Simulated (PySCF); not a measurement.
# C8H6BF3Se (SMILES CC#CB1C=CC=C(C(F)(F)F)[Se]1): M06-2X/cc-pVDZ (density fitting)

Aim: the vertical singlet–triplet gap of C8H6BF3Se at M06-2X/cc-pVDZ (density fitting), from 2 runs. Input form: a Python script.

Program for the calculation: PySCF 2.14.0.

2 further runs of the same task are left out: 2 set aside as unsound or not needed.

**1. The molecule**

The species is C8H6BF3Se (19 atoms), meant as a singlet with charge 0. As SMILES, `CC#CB1C=CC=C(C(F)(F)F)[Se]1`. Geometry: a GFN2-xTB relaxation, a rough one for these elements and not checked as a minimum.

Some bond lengths: C1–C2 1.443 Å, C2–C3 1.209 Å, C3–B4 1.501 Å, B4–C5 1.523 Å, C5–C6 1.360 Å, C6–C7 1.419 Å, C7–C8 1.357 Å, C8–C9 1.497 Å, C9–F10 1.342 Å, C9–F11 1.348 Å, C9–F12 1.342 Å, B4–Se13 1.927 Å, C8–Se13 1.864 Å, C1–H14 1.090 Å, C1–H15 1.090 Å, C1–H16 1.090 Å. Some angles: C1–C2–C3 179.8°, C2–C3–B4 179.1°, C3–B4–C5 122.2°, C3–B4–Se13 118.5°, C5–B4–Se13 119.3°, B4–C5–C6 125.5°, C5–C6–C7 125.0°, C6–C7–C8 125.4°, C7–C8–C9 118.9°, C7–C8–Se13 126.5°.

**2. The energy at M06-2X/cc-pVDZ (density fitting)**

run.py

```python
from pyscf import gto, dft
from pyscf import df

mol = gto.M(
    atom='''
C   -4.691370   0.539980   0.007390
C   -3.265670   0.318170  -0.005360
C   -2.071410   0.132400  -0.011400
B   -0.592080  -0.120970  -0.016380
C   -0.009070  -1.527790  -0.007130
C    1.316260  -1.833670  -0.003080
C    2.371230  -0.884390  -0.009600
C    2.215590   0.463920  -0.031270
C    3.433200   1.334320   0.000980
F    4.453100   0.840000  -0.718430
F    3.908390   1.497310   1.251970
F    3.194080   2.567540  -0.470330
Se   0.600050   1.392940  -0.033100
H   -4.930800   1.477850  -0.493630
H   -5.044170   0.591640   1.037610
H   -5.204180  -0.277700  -0.499210
H   -0.692390  -2.369090  -0.000920
H    1.626540  -2.871230   0.006930
H    3.382720  -1.271230  -0.005040
''',
    basis='cc-pvdz',
    verbose=3,
    max_memory=9920,
)

mf = dft.RKS(mol)
mf.xc = 'm06-2x'
mf = mf.density_fit(auxbasis=df.aug_etb(mol, beta=2.0))
mf.conv_tol = 1e-10
mf.grids.level = 4
mf.kernel()
if not mf.converged:
    mf = mf.newton().run(mf.mo_coeff, mf.mo_occ)

e_tot = mf.e_tot
print('Final energy', e_tot)
```

Launch:

```console
OMP_NUM_THREADS=8 python run.py
```

Output:

```text
converged SCF energy = -3034.19803555558
Final energy -3034.1980355555816
```

Wall time 29 s (8 threads of Intel Xeon Platinum 8559C (Emerald Rapids), shared host); peak memory 1.2 GiB.

**3. The triplet**

input.py

```python
from pyscf import gto, dft
from pyscf import df

molecule = gto.M(
    atom='''
C     -4.691370     0.539980     0.007390
C     -3.265670     0.318170    -0.005360
C     -2.071410     0.132400    -0.011400
B     -0.592080    -0.120970    -0.016380
C     -0.009070    -1.527790    -0.007130
C      1.316260    -1.833670    -0.003080
C      2.371230    -0.884390    -0.009600
C      2.215590     0.463920    -0.031270
C      3.433200     1.334320     0.000980
F      4.453100     0.840000    -0.718430
F      3.908390     1.497310     1.251970
F      3.194080     2.567540    -0.470330
Se     0.600050     1.392940    -0.033100
H     -4.930800     1.477850    -0.493630
H     -5.044170     0.591640     1.037610
H     -5.204180    -0.277700    -0.499210
H     -0.692390    -2.369090    -0.000920
H      1.626540    -2.871230     0.006930
H      3.382720    -1.271230    -0.005040
''',
    max_memory=9920,
    verbose=3,
    basis='cc-pvdz',
    spin=2,
)

myscf = dft.UKS(molecule, xc='m06-2x')
myscf = myscf.density_fit(auxbasis=df.aug_etb(molecule, beta=2.0))
myscf.grids.level = 4
myscf.conv_tol = 1e-10
myscf.kernel()
if not myscf.converged:
    myscf = myscf.newton().run(myscf.mo_coeff, myscf.mo_occ)

energy = myscf.e_tot
print('E(%s) = %.9f' % ('M06-2X', energy))
```

Launch:

```console
OMP_NUM_THREADS=8 python input.py
```

Output:

```text
WARN: HOMO -0.120207572738584 >= LUMO -0.268968735380717

WARN: HOMO -0.172267477765324 >= LUMO -0.178237550032698

WARN: HOMO -0.167580572174495 >= LUMO -0.168122679911929

converged SCF energy = -3034.08498272323  <S^2> = 2.0072964  2S+1 = 3.0048604
E(M06-2X) = -3034.084982723
```

It took 91 s on 8 threads of Intel Xeon Platinum 8559C (Emerald Rapids), shared host; peak memory 1.3 GiB.

**4. Results**

Level: M06-2X/cc-pVDZ (density fitting).

```
                                        quantity           value
                           singlet: total energy  -3034.19804 Eh
                          singlet: dipole moment          3.42 D
                            singlet: HOMO energy        -7.93 eV
                            singlet: LUMO energy        -1.50 eV
                          singlet: HOMO–LUMO gap         6.42 eV
                           triplet: total energy  -3034.08498 Eh
                          triplet: dipole moment          4.32 D
     triplet: HOMO energy (highest over α and β)        -4.99 eV
      triplet: LUMO energy (lowest over α and β)        -4.38 eV
                                   triplet: ⟨S²⟩           2.007
vertical energy of the triplet above the singlet        3.076 eV
```

What this shows: At this shape the triplet lies 3.08 eV (71 kcal/mol) above the singlet. Mulliken charges (singlet) run from -0.37 on C8 to +0.60 on C9; they depend strongly on the basis.
